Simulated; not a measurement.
# K2Li2C: a trial structure relaxed

The task: take a trial cell of K2Li2C to zero force and stress.

Method: DFT PBE, scalar-relativistic, plane waves, PAW.

### Step 1. The structure to begin with

The structure is hexagonal, space group P6/mmm (No. 191). The conventional cell has a = 5.117 Å, b = 5.117 Å, c = 4.779 Å, α = 90.00°, β = 90.00°, γ = 120.00°. K (site symmetry -6m2) has 3 K at 2.95 Å and 3 C at 2.95 Å and 6 Li at 3.28 Å as nearest neighbours. Around Li (site symmetry 6mm) lie 1 C at 1.42 Å. Around C (site symmetry 6/mmm) lie 2 Li at 1.42 Å.

Coordinates:

```
K Li C
1.0
     5.11679    0.00000    0.00000
    -2.55840    4.43127    0.00000
     0.00000    0.00000    4.77896
K Li C
2 2 1
Direct
  0.33333 0.66667 0.00000
  0.66667 0.33333 0.00000
  0.00000 0.00000 0.70262
  0.00000 0.00000 0.29738
  0.00000 0.00000 0.00000
```

A structure generator made this guess: random cell by space group and Wyckoff sites (P6/mmm, No. 191). The dimensions are guesses.

### Step 2. The guess as it stands, on a coarse mesh

Contents of input.yaml:

```yaml
crystal:
  lattice:
    - [5.11679015, 0.0, 0.0]
    - [-2.55839507, 4.43127025, 0.0]
    - [0.0, 0.0, 4.77896126]
  atoms:
    - { symbol: K, position: [0.33333333, 0.66666667, 0.0] }
    - { symbol: K, position: [0.66666667, 0.33333333, 0.0] }
    - { symbol: Li, position: [0.0, 0.0, 0.70261826] }
    - { symbol: Li, position: [0.0, 0.0, 0.29738174] }
    - { symbol: C, position: [0.0, 0.0, 0.0] }
basis:
  ecutwfc: 420
kpoints:
  mp_grid: { grid: [6, 6, 4] }
hamiltonian:
  xc: pbe
scf:
  occupations: { method: gaussian, width: 0.1 }
  lower_state_search: "off"
output:
  forces: true
  stress: true
  eigenvalues: true
```

On the command line:

```
$ dft run input.yaml --threads 1 --pin off --max-ram 2560MiB --backend cpu --events-out ev --progress --plain --runs-dir out
```

Log, cut to the lines that bear on the results:

```text
[...]
SCF converged after 10 iterations
Free energy (F): -3727.193716 eV
[...]
E sigma→0 (E₀):  -3727.187142 eV
Entropy (-TS):   -0.013150 eV (-2.630 meV/atom)
Fermi energy:    4.143735 eV
[...]
--- Forces (eV/Å), atoms counted from 1 ---
  atom   1  K      0.00000000    -0.00000000     0.00000000
  atom   2  K     -0.00000000     0.00000000     0.00000000
  atom   3  Li     0.00000000     0.00000000    -7.36357742
  atom   4  Li     0.00000000    -0.00000000     7.36357742
  atom   5  C      0.00000000     0.00000000     0.00000000
[...]
--- Stress (GPa, compression-positive) ---
        6.345525      -0.000000       0.000000
       -0.000000       6.345525       0.000000
        0.000000       0.000000      41.215652
  P = ⅓ Tr σ = 17.9689 GPa (179.689 kbar)
--- Band table (eV; the first three rows and the last of 21) ---
  k-point 0: bands = ["-42.2548", "-42.0437", "-26.8283", "-26.4308", "-10.7122", "-10.7122", "-10.3700", "-9.9857", "-9.6790", "-9.6790", "-4.2237", "2.6583", "2.8518", "2.8518", "4.2452", "9.3732", "9.4027", "9.4027", "9.4913"]
[...]
```

It took 2.8 s on 1 thread of Arm Neoverse V2, shared host; peak memory 0.34 GiB.

Read-out: pressure 18.0 GPa, largest force 7.36 eV/Å, gap on this mesh 0.03 eV. A cheap, loose relaxation comes first.

### Step 3. Spin check on a coarse mesh

Edit input.yaml of step 2 so:

```diff
@@ -10,3 +10,3 @@
     - { symbol: Li, position: [0.0, 0.0, 0.29738174] }
-    - { symbol: C, position: [0.0, 0.0, 0.0] }
+    - { symbol: C, position: [0.0, 0.0, 0.0], spin: 1.0 }
 basis:
@@ -24 +24,4 @@
   eigenvalues: true
+  populations: true
+magnetization:
+  spin_polarized: true
```

On the command line:

```
$ dft run input.yaml --threads 1 --pin off --max-ram 2560MiB --backend cpu --events-out ev --progress --plain --runs-dir out
```

Log, cut to the lines that bear on the results:

```text
[...]
SCF converged after 15 iterations
Magnetization: 0.3497 μB (14.1749 up, 13.8251 down)
Absolute magnetization: 1.3617 μB (∫|ρ↑−ρ↓|, with the PAW one-centre terms)
Spin contamination: 0.4430 ħ² per cell (⟨S²⟩ above its minimum at these occupations)
[...]
--- Löwdin populations: 5 sites ---
  site symbol       q [e]    m [muB]
     0      K      8.3748    -0.0531
     1      K      8.3748    -0.0531
     2     Li      2.4508    -0.1589
     3     Li      2.4508    -0.1589
     4      C      5.9223     0.8129
  spilling = 0.015227 (of n_electrons = 28.000000)
```

Run time: 8.1 s. Hardware: 1 thread of Arm Neoverse V2, shared host; peak memory 0.38 GiB.

By site:

| atom | moment in the atom's sphere (μB) | Löwdin electrons |
| --- | --- | --- |
| K1 | -0.01 | 8.37 |
| K2 | -0.01 | 8.37 |
| Li3 | 0.03 | 2.45 |
| Li4 | 0.03 | 2.45 |
| C5 | 0.32 | 5.92 |

The Löwdin counts miss 0.43 of the 28 electrons, which the atomic orbitals do not span, so they are no charges.

The same cell is solved with trial moments on C. The largest site moment that stays is 0.32 μB and the cell's total 0.35 μB. The workflow keeps spin only above 0.25 μB on a site, so spin is kept from here on.

(Part 1 of 4 ends here.)
